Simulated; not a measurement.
# NbTe (zincblende): which electronic and magnetic state is lowest

Which start takes NbTe (zincblende) lowest in energy? The start comes from a prototype table, not from a measured structure.

Program: an electronic-structure code. Level of theory: DFT r²SCAN, scalar-relativistic, plane waves, PAW. These are calculated values, not measurements.

2 further runs of the same task are left out: 2 that didn't finish. Runs told in other sessions of the task aren't counted.

**1. Starting point**

The structure is cubic, space group F-43m (No. 216). The conventional cell has a = 6.365 Å, b = 6.365 Å, c = 6.365 Å, α = 90.00°, β = 90.00°, γ = 90.00°. Around Nb (site symmetry -43m) lie 4 Te at 2.76 Å. Te (site symmetry -43m) has 4 Nb at 2.76 Å in its first shell of neighbours.

Coordinates:

```
Nb Te
1.0
     0.00000    3.18250    3.18250
     3.18250    0.00000    3.18250
     3.18250    3.18250    0.00000
Nb Te
1 1
Cartesian
  0.0000 0.0000 0.0000
  1.5913 1.5913 1.5913
```

This cell comes from an earlier session at r²SCAN: 32.233 Å³/atom at 0.07 GPa, on a 10×10×10 mesh, a metal on this mesh, spin moments in the atoms' spheres Nb 1.61; Te -0.06 μB.

**2. No spin polarisation**

Input file input.yaml:

```yaml
crystal:
  lattice:
    - [0.0, 3.182500669, 3.182500669]
    - [3.182500669, 0.0, 3.182500669]
    - [3.182500669, 3.182500669, 0.0]
  atoms:
    - { symbol: Nb, position: [0.0, 0.0, 0.0] }
    - { symbol: Te, position: [0.25, 0.25, 0.25] }
basis:
  ecutwfc: 500
  ecutrho_ratio: 4
kpoints:
  mp_grid: { grid: [10, 10, 10] }
hamiltonian:
  xc: r2scan
scf:
  occupations: { method: gaussian, width: 0.05 }
output:
  forces: true
  stress: true
  eigenvalues: true
```

Launch:

```
> dft run input.yaml --threads 2 --pin off --max-ram 2662MiB --backend cpu --events-out ev --progress --plain --runs-dir out
```

Log, cut to the lines that bear on the results:

```text
Warning: RAYON_NUM_THREADS=2 ignored (pool sized by the plan → 2); use --threads N
[...]
Pseudopotentials: kind: paw
Pseudopotential: Nb, paw, valence charge 13, recommended cutoff 500 eV (meta_gga), Nb.paw
Pseudopotential: Te, paw, valence charge 16, recommended cutoff 500 eV (meta_gga), Te.paw
Functional definition: r2SCAN
[...]
Crystal: 2 atoms, lattice volume = 64.467 Å³
Basis set: ecut = 500 eV, 1639 PW (Γ), exchange–correlation on 144×144×144 points (64 copies of the dense FFT grid, shifted against one another)
Bands: 19, of which v1, the nominal top of the filled ones, is band 15 counted from 1 (14 counted from 0)
Symmetry: 24 space group operations
Space group: F-43m (ITA 216), of the structure as read, at distance tolerance 4.0e-5 Å
k-points: 47 of 1000 (time reversal used)
[...]
SCF iter   1: F=—  HF=-11557.228131 eV  |F-HF|=—  |Δ(HF+E_count)|=         —  Δρ=7.85e-3  dr2=5.41e-2  dr2_τ=1.03e-2  ethr=1.77e-3  ⟨swp⟩=6.0  Hψ=4660  notcnv=0
[...]
SCF iter   7: F=-11557.223830 eV  HF=-11557.223830 eV  |F-HF|=3.39e-8  |Δ(HF+E_count)|=   4.69e-8  Δρ=7.18e-6  dr2=2.51e-8  dr2_τ=1.39e-9  ethr=3.45e-10  ⟨swp⟩=4.7  Hψ=4465  notcnv=0
[...]
SCF converged after 7 iterations
Free energy (F): -11557.223830 eV
[...]
E sigma→0 (E₀):  -11557.220163 eV
Entropy (-TS):   -0.007334 eV (-3.667 meV/atom)
Fermi energy:    9.406176 eV
[...]
--- Forces (eV/Å), atoms counted from 1 ---
  atom   1  Nb     0.00000000     0.00000000    -0.00000000
  atom   2  Te    -0.00000000     0.00000000     0.00000000
[...]
--- Stress (GPa, compression-positive) ---
       -3.571988       0.000000      -0.000000
       -0.000000      -3.571988      -0.000000
       -0.000000      -0.000000      -3.571988
  P = ⅓ Tr σ = -3.5720 GPa (-35.720 kbar)
--- Band table (eV; the first three rows and the last of 47) ---
  k-point 0: bands = ["-47.8262", "-28.9469", "-28.9469", "-28.9469", "-28.9161", "-28.9161", "-23.2037", "-23.2037", "-23.2037", "-3.5012", "5.3670", "5.3670", "5.3670", "9.2794", "9.2794", "11.0803", "13.3306", "13.3306", "13.3306"]
[...]
```

Wall time 6.3 s (2 threads of Arm Neoverse V2, shared host); peak memory 0.58 GiB.

In short: volume 32.233 Å³/atom, pressure -3.57 GPa, metallic.

**3. Antiferromagnetic, doubled cell, propagation vector (0, 0, 1/2)**

Input file input.yaml:

```yaml
crystal:
  lattice:
    - [0.0, 3.182500669, 3.182500669]
    - [3.182500669, 0.0, 3.182500669]
    - [6.365001338, 6.365001338, 0.0]
  atoms:
    - { symbol: Nb, position: [0.0, 0.0, 0.0], spin: 2.0 }
    - { symbol: Te, position: [0.25, 0.25, 0.125] }
    - { symbol: Nb, position: [0.0, 0.0, 0.5], spin: -2.0 }
    - { symbol: Te, position: [0.25, 0.25, 0.625] }
basis:
  ecutwfc: 500
  ecutrho_ratio: 4
kpoints:
  mp_grid: { grid: [10, 10, 5] }
hamiltonian:
  xc: r2scan
scf:
  occupations: { method: gaussian, width: 0.05 }
output:
  forces: true
  stress: true
  eigenvalues: true
  populations: true
  write_density: true
  write_potential: true
  elf: true
  volumetric_format: npy
magnetization:
  spin_polarized: true
```

Launch:

```
> dft run input.yaml --threads 2 --pin off --max-ram 2662MiB --backend cpu --events-out ev --progress --plain --runs-dir out
```

Log:

```text
Warning: RAYON_NUM_THREADS=2 ignored (pool sized by the plan → 2); use --threads N
Engine: dft, aarch64-unknown-linux-gnu
[... 4 set-up lines as earlier in the session ...]
  parameter k0 = 0.174
  parameter k1 = 0.065
  parameter a1 = 4.9479
  exchange = r2scan_x(k0 = k0, k1 = k1, a1 = a1)
  correlation = r2scan_c
Crystal: 4 atoms, lattice volume = 128.933 Å³
Basis set: ecut = 500 eV, 3261 PW (Γ), exchange–correlation on 144×144×288 points (64 copies of the dense FFT grid, shifted against one another)
Bands: 38, of which v1, the nominal top of the filled ones, is band 29 counted from 1 (28 counted from 0)
Symmetry: 6 space group operations
Space group: R3m (ITA 160), of the structure as read, at distance tolerance 5.1e-5 Å
Magnetic group: BNS 160.68 (UNI 1298), of the structure as read, at distance tolerance 5.1e-5 Å
k-points: 58 of 500 (time reversal used)
Non-local potential: Nb, projectors of the file, l = 0: 3, l = 1: 2, l = 2: 2, l = 3: 1
Non-local potential: Te, projectors of the file, l = 0: 2, l = 1: 2, l = 2: 2, l = 3: 2
PAW form: soft (Blöchl's): semilocal exchange-correlation on the pseudo side does not see the compensation charge
PAW frozen core: Nb, regenerated for the run's functional (the file was generated under x = pbe(κ = 0.804, μ = 0.2195149727645171), c = pbe(β = 0.06672455060314922))
PAW frozen core: Te, regenerated for the run's functional (the file was generated under x = pbe(κ = 0.804, μ = 0.2195149727645171), c = pbe(β = 0.06672455060314922))
PAW one-centre angular grid: Nb, 590 points (default); XC on 160 Gauss nodes
PAW one-centre angular grid: Te, 590 points (default); XC on 160 Gauss nodes
Initial density: superposition of atomic densities (chi_scale 0.1, normalization cell)
Starting moments: Σ|m| = 4 μB on 2 of 4 sites
Starting magnetic order: antiferromagnet; a translation exchanges its spin sublattices: spin-degenerate at every k-point
Initial wavefunctions: pseudopotential atomic-orbital guess
Functional: x = r2scan, c = r2scan; τ floored in thin density (d = 2e-4 eV/Å³)
SCF iter   1: F=—  HF=-23115.287705 eV  |F-HF|=—  |Δ(HF+E_count)|=         —  Δρ=2.00e-2 (↑2.00e-2 ↓2.00e-2)  dr2=2.60e0  dr2_τ=2.70e-2  dr2_m=9.58e-2  M=0.000 μB ∫|m|=4.118 μB  β_m=0.30  ethr=3.10e-3  ⟨swp⟩=5.7  Hψ=8756  notcnv=0
Mixer restart at iter 1: flushing history
preconditioner: auto → Kerker (q_TF=auto, 2.388 Å⁻¹)  [metal: Δε(μ)=0.009 eV  Ē_g=7.149 eV  σ=0.050 eV  W_gap=0.10  n_scr=28 (ndim 8)  ℏωp=15.3 eV  f_vac=0.005  D(μ)=5.49/eV (n_scr^D=36)]
spin=Collinear: Kerker preconditioning applied to the charge; magnetization (m = ρ↑ − ρ↓) channel mixes plain (no charge-response kernel on spin).
SCF iter   2: F=—  HF=-23115.398247 eV  |F-HF|=—  |Δ(HF+E_count)|=   1.11e-1  Δρ=1.57e-2 (↑1.57e-2 ↓1.57e-2)  dr2=1.34e0  dr2_τ=6.56e-3  dr2_m=7.90e-2  M=0.000 μB ∫|m|=4.188 μB  β_m=0.30  ethr=3.10e-3  ⟨swp⟩=2.0  Hψ=3054  notcnv=0  defer=123  κ⁻¹=1.0e0(r=1)
SCF iter   3: F=—  HF=-23115.390891 eV  |F-HF|=—  |Δ(HF+E_count)|=   7.36e-3  Δρ=7.05e-3 (↑7.05e-3 ↓7.05e-3)  dr2=1.08e-1  dr2_τ=2.19e-3  dr2_m=2.71e-2  M=0.000 μB ∫|m|=4.340 μB  β_m=0.30  ethr=2.31e-3  ⟨swp⟩=3.0  Hψ=3903  notcnv=0  defer=123  κ⁻¹=4.1e-2(r=2)
SCF iter   4: F=—  HF=-23115.462628 eV  |F-HF|=—  |Δ(HF+E_count)|=         —  Δρ=5.05e-3 (↑5.05e-3 ↓5.05e-3)  dr2=5.18e-2  dr2_τ=1.05e-3  dr2_m=1.53e-2  M=0.000 μB ∫|m|=4.496 μB  β_m=0.30  ethr=1.86e-4  ⟨swp⟩=2.6  Hψ=4432  notcnv=0  defer=118
Mixer restart at iter 4: flushing history
SCF iter   5: F=—  HF=-23115.494346 eV  |F-HF|=—  |Δ(HF+E_count)|=   3.17e-2  Δρ=3.87e-3 (↑3.87e-3 ↓3.87e-3)  dr2=3.45e-2  dr2_τ=4.68e-4  dr2_m=8.70e-3  M=0.000 μB ∫|m|=4.509 μB  β_m=0.30  ethr=8.92e-5  ⟨swp⟩=1.2  Hψ=2219  notcnv=0  defer=118  κ⁻¹=1.0e0(r=1)
SCF iter   6: F=—  HF=-23115.535007 eV  |F-HF|=—  |Δ(HF+E_count)|=   4.07e-2  Δρ=8.46e-4 (↑8.46e-4 ↓8.46e-4)  dr2=4.50e-3  dr2_τ=3.61e-5  dr2_m=1.94e-4  M=0.000 μB ∫|m|=4.556 μB  β_m=0.30  ethr=5.95e-5  ⟨swp⟩=2.2  Hψ=4308  notcnv=0  defer=118  κ⁻¹=5.2e-3(r=2)
SCF iter   7: F=—  HF=-23115.534817 eV  |F-HF|=—  |Δ(HF+E_count)|=         —  Δρ=6.61e-4 (↑6.61e-4 ↓6.61e-4)  dr2=2.00e-3  dr2_τ=2.00e-5  dr2_m=1.91e-4  M=0.000 μB ∫|m|=4.556 μB  β_m=0.30  ethr=7.76e-6  ⟨swp⟩=1.9  Hψ=2352  notcnv=0  defer=118
Mixer restart at iter 7: flushing history
SCF iter   8: F=—  HF=-23115.535378 eV  |F-HF|=—  |Δ(HF+E_count)|=   5.61e-4  Δρ=5.23e-4 (↑5.23e-4 ↓5.23e-4)  dr2=1.36e-3  dr2_τ=1.23e-5  dr2_m=1.18e-4  M=0.000 μB ∫|m|=4.554 μB  β_m=0.30  ethr=3.45e-6  ⟨swp⟩=1.0  Hψ=2204  notcnv=0  defer=118  κ⁻¹=1.0e0(r=1)
SCF iter   9: F=—  HF=-23115.536545 eV  |F-HF|=—  |Δ(HF+E_count)|=   1.17e-3  Δρ=1.89e-4 (↑1.89e-4 ↓1.89e-4)  dr2=3.15e-4  dr2_τ=1.12e-6  dr2_m=3.06e-6  M=0.000 μB ∫|m|=4.549 μB  β_m=0.30  ethr=2.35e-6  ⟨swp⟩=2.0  Hψ=2720  notcnv=0  defer=118  κ⁻¹=2.9e-3(r=2)
SCF iter  10: F=—  HF=-23115.536615 eV  |F-HF|=—  |Δ(HF+E_count)|=   6.98e-5  Δρ=7.92e-5 (↑7.92e-5 ↓7.92e-5)  dr2=6.75e-5  dr2_τ=5.98e-7  dr2_m=4.11e-7  M=0.000 μB ∫|m|=4.549 μB  β_m=0.30  ethr=5.43e-7  ⟨swp⟩=2.0  Hψ=2731  notcnv=0  defer=118  κ⁻¹=8.4e-4(r=3)
SCF iter  11: F=—  HF=-23115.536597 eV  |F-HF|=—  |Δ(HF+E_count)|=   1.76e-5  Δρ=7.35e-5 (↑7.35e-5 ↓7.35e-5)  dr2=3.01e-5  dr2_τ=2.89e-7  dr2_m=1.67e-6  M=0.000 μB ∫|m|=4.548 μB  β_m=0.30  ethr=1.16e-7  ⟨swp⟩=2.0  Hψ=2714  notcnv=0  defer=118  κ⁻¹=4.3e-4(r=4)
SCF iter  12: F=—  HF=-23115.536640 eV  |F-HF|=—  |Δ(HF+E_count)|=   4.31e-5  Δρ=2.87e-5 (↑2.87e-5 ↓2.87e-5)  dr2=3.46e-6  dr2_τ=4.00e-8  dr2_m=3.53e-7  M=0.000 μB ∫|m|=4.548 μB  β_m=0.30  ethr=5.20e-8  ⟨swp⟩=2.0  Hψ=2759  notcnv=0  defer=118  κ⁻¹=2.2e-4(r=5)
SCF iter  13: F=—  HF=-23115.536650 eV  |F-HF|=—  |Δ(HF+E_count)|=   9.66e-6  Δρ=1.21e-5 (↑1.21e-5 ↓1.21e-5)  dr2=5.76e-7  dr2_τ=5.76e-9  dr2_m=3.77e-8  M=0.000 μB ∫|m|=4.548 μB  β_m=0.30  ethr=5.96e-9  ⟨swp⟩=2.0  Hψ=3190  notcnv=0  defer=118  κ⁻¹=4.1e-5(r=6)
SCF iter  14: F=—  HF=-23115.536651 eV  |F-HF|=—  |Δ(HF+E_count)|=   1.19e-6  Δρ=4.49e-6 (↑4.49e-6 ↓4.49e-6)  dr2=9.70e-8  dr2_τ=1.84e-9  dr2_m=2.49e-9  M=0.000 μB ∫|m|=4.548 μB  β_m=0.30  ethr=9.94e-10  ⟨swp⟩=2.0  Hψ=3772  notcnv=0  defer=118  κ⁻¹=1.0e-5(r=7)
SCF iter  15: F=—  HF=-23115.536651 eV  |F-HF|=—  |Δ(HF+E_count)|=   2.19e-7  Δρ=2.61e-6 (↑2.61e-6 ↓2.61e-6)  dr2=3.83e-8  dr2_τ=1.83e-10  dr2_m=7.71e-10  M=0.000 μB ∫|m|=4.548 μB  β_m=0.30  ethr=1.67e-10  ⟨swp⟩=2.0  Hψ=2806  notcnv=0  defer=118  κ⁻¹=6.2e-6(r=8)
SCF iter  16: F=-23115.536651 eV  HF=-23115.536651 eV  |F-HF|=2.21e-9  |Δ(HF+E_count)|=   9.85e-8  Δρ=1.31e-6 (↑1.31e-6 ↓1.31e-6)  dr2=1.47e-8  dr2_τ=1.04e-10  dr2_m=4.81e-10  M=0.000 μB ∫|m|=4.548 μB  ethr=6.61e-11  ⟨swp⟩=14.0  Hψ=14357  notcnv=0
SCF 1 converged in 16 iterations: F = -23115.536651 eV  dr2 = 1.47e-8
WARN: an SCF from ferromagnetic starting moments (-2.00, 0.00, -2.00, 0.00 Bohr magnetons, atom by atom) was not made, by what the run has read of turns of its moments that order reads lower: the deck asks for what bars it, or types moments that do (magnetization.spin_polarized, in the input reference, names some of the keys), or the run goes by scf.lower_state_search: light, the default, which as a rule tries one only behind a close that has lost an order of both signs, or on which an open d or half-filled 4f shell of a PAW file has lost a moment that was set nearer to Hund's than to what is left; or, under a Hubbard U, one that names an f shell that the input leaves bare beside given moments, or a larger moment for a shell of low spin that is given one. standard, with a start from the atoms, tries one behind each close (in a relaxation, ahead of its steps or at their end). To set out from that order, type those moments (crystal.atoms[].spin; where shells were raised to Hund's moment, beside crystal.symmetry.detect: false) under scf.lower_state_search: light. The bands of the close that named these starting moments, or of the one ahead of a search that led to it (under cold or Methfessel-Paxton smearing those of the Gaussian ahead of it) read a cost of -79.89 meV for the turn to them, carried on from a small turn (-79.89 by the pairs of d shells alone)
this state was not tested for a lower state beside it, because the mixer in use, unlike msr1, does not test its closes by its own steps (another_mixer; see scf.mixing.algorithm and scf.lower_state_search)
SCF converged after 16 iterations
Magnetization: 0.0000 μB (29.0000 up, 29.0000 down)
Absolute magnetization: 4.5551 μB (∫|ρ↑−ρ↓|, with the PAW one-centre terms)
Spin contamination: 2.1076 ħ² per cell (⟨S²⟩ above its minimum at these occupations)
Per-site moments (μB) at R_I (Å): [(1.4867870473250684, 1.1369021511024255), (-0.03789311660961704, 1.1369021511024255), (-1.4867870473250684, 1.1369021511024255), (0.037893116609617236, 1.1369021511024255)]
Free energy (F): -23115.536651 eV
Harris-Foulkes:  -23115.536651 eV  (|F-HF|=2.21e-9)
Internal energy: -23115.532909 eV  (E = F + TS)
E sigma→0 (E₀):  -23115.534780 eV
Entropy (-TS):   -0.003742 eV (-0.935 meV/atom)
Fermi energy:    9.417495 eV
--- Per-component energies (eV) ---
  E_band       = -938.422457
  E_kinetic    = 1145.775854
  E_local      = -5144.666626  (includes V_loc(G=0)·N_el)
  E_nonlocal   = -373.445676
  E_hartree    = 2543.741024
  E_xc         = -566.123545
  E_vxc        = -691.117511  (∫ρ·V_xc dr)
  E_paw        = -15558.004675  (= ΣΔE_a)
  E_vpaw       = -1005.632108  (= ΣTr[D̂ρ^β])
  E_aug_tail   = -0.000063  (compensation charges beyond the density's cutoff)
  E_vtau       = 43.181402  (kinetic-family band-sum trace: ∫τ·v_τ [+ j·A + Jᵃ·Aᵃ] dr)
  E_ewald      = -5162.994052
  E_core_change = 0.184850  (= ΣΔE_core)
  E_smearing   = -0.003742  (= −TS)
  E_closure    = 0.000000  (closes the sum)
  Σ components = -23115.536651   (vs F -23115.536651, Δ=0.00e0)
--- Forces (eV/Å), atoms counted from 1 ---
  atom   1  Nb     0.10164646     0.10164646    -0.10164646
  atom   2  Te    -0.10164769    -0.10164769     0.10164769
  atom   3  Nb     0.10164646     0.10164646    -0.10164646
  atom   4  Te    -0.10164769    -0.10164769     0.10164769
  max |Σ_I F_I| component: 2.46e-6 eV/Å
--- Stress (GPa, compression-positive) ---
        0.132492       0.253277      -0.253277
        0.253277       0.132492      -0.253277
       -0.253277      -0.253277       0.132492
  P = ⅓ Tr σ = 0.1325 GPa (1.325 kbar)
--- Band table (eV; the first three rows and the last of 116) ---
  k-point 0 ↑: bands = ["-48.1778", "-46.9123", "-28.8573", "-28.8573", "-28.8538", "-28.8500", "-28.8500", "-28.8442", "-28.8277", "-28.8277", "-28.8195", "-28.8195", "-23.7024", "-23.7024", "-23.6695", "-22.2170", "-22.1771", "-22.1771", "-3.4538", "-2.8637", "4.4168", "5.3922", "5.3922", "5.4568", "5.7539", "5.7539", "8.3924", "8.3924", "9.7257", "10.6965", "10.6965", "11.0737", "11.6294", "11.6294", "12.9357", "13.5455", "13.5455", "13.5596"]
  k-point 1 ↑: bands = ["-48.1778", "-46.9123", "-28.8572", "-28.8572", "-28.8529", "-28.8501", "-28.8501", "-28.8451", "-28.8277", "-28.8277", "-28.8195", "-28.8195", "-23.7024", "-23.7024", "-23.6694", "-22.2171", "-22.1771", "-22.1771", "-3.4016", "-2.9241", "4.4865", "5.3182", "5.4084", "5.4084", "5.7514", "5.7514", "8.3406", "8.3406", "9.9902", "10.5725", "10.5725", "11.3354", "11.9144", "11.9144", "12.8701", "13.2027", "13.4598", "13.4598"]
  k-point 2 ↑: bands = ["-48.1778", "-46.9123", "-28.8571", "-28.8571", "-28.8508", "-28.8502", "-28.8502", "-28.8472", "-28.8277", "-28.8277", "-28.8195", "-28.8195", "-23.7024", "-23.7024", "-23.6692", "-22.2173", "-22.1771", "-22.1771", "-3.2621", "-3.0767", "4.6904", "5.0095", "5.4364", "5.4364", "5.7459", "5.7459", "8.2601", "8.2601", "10.4323", "10.4323", "10.6819", "11.6444", "12.3097", "12.4523", "12.4523", "13.0535", "13.1621", "13.1621"]
  k-point 57 ↓: bands = ["-48.1773", "-46.9118", "-28.8547", "-28.8518", "-28.8507", "-28.8470", "-28.8465", "-28.8404", "-28.8280", "-28.8278", "-28.8196", "-28.8194", "-23.7319", "-23.7167", "-23.6662", "-22.2140", "-22.2068", "-22.1910", "-2.7764", "-2.6710", "4.7730", "4.8990", "5.0154", "5.1417", "5.8537", "6.0095", "8.3003", "8.6717", "8.8753", "9.1588", "9.8956", "10.3536", "10.8938", "11.4462", "11.4565", "12.3258", "14.6918", "15.3119"]
--- Löwdin populations: 4 sites ---
  site symbol       q [e]    m [muB]
     0     Nb     12.8617     2.2316
     1     Te     15.9972    -0.1075
     2     Nb     12.8617    -2.2316
     3     Te     15.9972     0.1075
  spilling = 0.004866 (of n_electrons = 58.000000)
```

Caution: the run may have ended on a state that is not the lowest.

Wall time 56 s (2 threads of Arm Neoverse V2, shared host); peak memory 1 GiB.

This gives: volume 32.233 Å³/atom, pressure 0.13 GPa, a metal on this mesh, spin moments in the atoms' spheres Nb 1.49, -1.49 μB.

Spin moments on the atoms, as numbers (without spin–orbit coupling a common turn of all moments is arbitrary):

```
atom  x (μB)  y (μB)  z (μB)
 Nb1    0.00    0.00    1.49
 Te2    0.00    0.00   -0.04
 Nb3    0.00    0.00   -1.49
 Te4    0.00    0.00    0.04
```

Density in a lattice plane of the grid's cell (edges 4.50 and 9.00 Å, at 0.000 of the third edge), which holds Nb.

Ten even steps from ' ' (0.03 e/Å³) to '@' (5.00 e/Å³):
```
@@@@++..              ==
::--::                  
                        
                        
                        
      ....              
      ......            
::                ..::--
@@==..            ..++@@
%%@@==              ==@@
@@@@++..              ==
::--::                  
                        
                        
                        
      ....              
      ......            
::                ..::--
@@==..            ..++@@
%%@@==              ==@@
```
Columns run along the first of these edges and rows up along the second, over one cell in 12 and 20 even steps from the bottom left corner. Atoms in the plane (fractional): Nb at (0.00, 0.00), Nb at (0.00, 0.50).

ELF in the same plane.

Ten even steps from ' ' (0.05) to '@' (0.76):
```
%%%%@@==  ::----::  --@@
++##**--    ......    ::
..::::::......      ....
**########++--......::==
##%%%%##%%%%##==......==
**%%##****##%%**::    ::
..**%%******##%%--......
++::**%%##**%%%%----##%%
%%%%--==%%%%%%%%----@@%%
  ##%%::--**##**--::%%##
%%%%@@==  ::----::  --@@
++##**--    ......    ::
..::::::......      ....
**########++--......::==
##%%%%##%%%%##==......==
**%%##****##%%**::    ::
..**%%******##%%--......
++::**%%##**%%%%----##%%
%%%%--==%%%%%%%%----@@%%
  ##%%::--**##**--::%%##
```
Columns run along the first of these edges and rows up along the second, over one cell in 12 and 20 even steps from the bottom left corner. Atoms in the plane (fractional): Nb at (0.00, 0.00), Nb at (0.00, 0.50).

Both are smooth fields of the valence electrons: close to the nuclei they are not physical.

Spin density (up less down) in a lattice plane of the grid's cell (edges 4.50 and 9.00 Å, at 0.000 of the third edge), which holds Nb.

Ten even steps from '0' (-0.35 e/Å³) to '9' (0.35 e/Å³):
```
888655555568
777655555556
555555555555
555555544445
445555444444
445555444444
444555444444
234455544322
113445544311
012344544321
111344444431
222344444443
444444444444
444444455554
554444555555
554444555555
555444555555
765544455677
886554455688
987655455678
```
Columns run along the first of these edges and rows up along the second, over one cell in 12 and 20 even steps from the bottom left corner. Atoms in the plane (fractional): Nb at (0.00, 0.00), Nb at (0.00, 0.50).

The highest ELF values outside the cores: 0.69 on the Te–Nb line, 1.2 Å from Te; 0.67 beside Te, off the lines to its neighbours, 1.3 Å from Te.

ELF in the plane through atom 1 (Nb) and two of its nearest Te neighbours, 7.2 Å on a side, that atom in the middle and its first bond to the right.

Ten even steps from '0' (0.00) to '9' (0.79):
```
4443467766678641000011111
9973587533357752000000111
4884586300036752000000001
4874486300036762000000001
9952487532467752000011122
4211478777787632112345655
1001356777543332346777787
1111223322357863478655567
1112111114898984477520136
1111111015960684487301125
1111111015998984387510136
3211111113688632378655678
6421000122321101257888886
8631000011111111234554333
7741000000111111222112589
6752000000001112111004884
6752000000001111111014984
7741000011222211111113799
7531112455654321001112454
```
Atoms in the plane (Å from the middle): Te (-0.9, 2.6), Nb (0.0, 0.0), Te (2.8, 0.0).

(Continued in part 2 of 2.)
